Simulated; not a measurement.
# A point defect in Si: Bi on a Si site

A defect calculation: Bi on a Si site in Si, supercell of 32 sites, in the charges +1, 0.

Method: DFT PBE, scalar-relativistic, plane waves, PAW.

### 1 The structure to begin with

Symmetry: Fd-3m, No. 227, cubic system. The conventional cell has a = 5.444 Å, b = 5.444 Å, c = 5.444 Å, α = 90.00°, β = 90.00°, γ = 90.00°. Si (site symmetry -43m) has 4 Si at 2.36 Å as nearest neighbours.

Coordinates:

```
CELL_PARAMETERS angstrom
0.00000 2.72185 2.72185
2.72185 0.00000 2.72185
2.72185 2.72185 0.00000
ATOMIC_POSITIONS crystal
Si 0.75000 0.75000 0.75000
Si 0.50000 0.50000 0.50000
```

The structure comes from the Materials Project (structure only).

(A quick probe on a coarse mesh, which set the mesh and smearing, is not shown.)

### 3 The relaxation

Input file input.yaml:

```yaml
crystal:
  lattice:
    - [0.0, 2.72185119, 2.72185119]
    - [2.72185119, 0.0, 2.72185119]
    - [2.72185119, 2.72185119, 0.0]
  atoms:
    - { symbol: Si, position: [0.75, 0.75, 0.75] }
    - { symbol: Si, position: [0.5, 0.5, 0.5] }
basis:
  ecutwfc: 420
kpoints:
  mp_grid: { grid: [8, 8, 8] }
hamiltonian:
  xc: pbe
scf:
  occupations: { method: gaussian, width: 0.02 }
output:
  forces: true
  stress: true
  eigenvalues: true
  write_density: true
  write_potential: true
  elf: true
  volumetric_format: npy
relax:
  adjacent_minimum: "off"
  f_tol: 0.005
  max_steps: 80
  cell: { stress_tol: 0.05 }
```

Run with:

```console
> dft run input.yaml --threads 4 --pin off --max-ram 8192MiB --backend cpu --events-out ev --progress --plain --runs-dir out
```

Further runs follow: the gap over the whole zone of the host; screening of the host, by linear response; the perfect supercell; charge state 0; relaxing the defect, charge +1.

Before running it: what results should come out? Wanted: relaxed cell; volume; host gap; formation energy, neutral; moment, neutral; nearest atoms after relaxation, one image of each, neutral.

**Answer**, as computed:

| quantity | value |
| --- | --- |
| relaxed cell (conventional) | a = 5.470 Å, b = 5.470 Å, c = 5.470 Å, α = 90.00°, β = 90.00°, γ = 90.00° |
| space group (0.01 Å) | Fd-3m (No. 227) |
| volume | 20.46 Å³/atom |
| host gap | 0.61 eV |
| formation energy, neutral | 1.60 eV |
| moment, neutral | 0.50 μB |
| nearest atoms after relaxation, one image of each, neutral | 4 Si at 2.64 Å |
| level (+1/0) above the valence top | 0.33 eV |

The cell grew by 1.5 % in volume on relaxing. The neutral defect costs 1.60 eV against the elements. The neutral defect changes the cell's moment by 0.50 μB (a fraction, from partly filled bands of the small cell). Among the charges computed the stable one is +1 at the valence top, changing to 0 at 0.33 eV, in a gap of 0.61 eV. The alignment term, up to 0.45 eV here, is marked as doubtful by the program in a cell of this size. Levels are placed in the host's Kohn-Sham gap, which is usually too small at this level and squeezes them. A cell of 32 sites leaves finite-size errors of tenths of an eV, or more where the defect fills or empties host bands. Other minima may exist. Where the defect's electrons or holes spill into a band, band filling in so small a cell adds more. Spin-orbit coupling is left out, which matters for the bands of Bi.

Cost: 7 of the runs behind this took 0.66 to 92 s of wall time each (median 3.4 s), on 4 threads of Arm Neoverse V2. For example: PBE cell relaxation (2 atoms), 0.91 s; PBE single point (2 runs, 2 to 32 atoms), 0.66 to 3.4 s each; PBE phonon run, 4.4 s; PBE relaxation (2 runs, 32 atoms), 40 to 92 s each. The times give a sense of scale, and aren't a controlled comparison. The machines were shared, and the program was a development build.
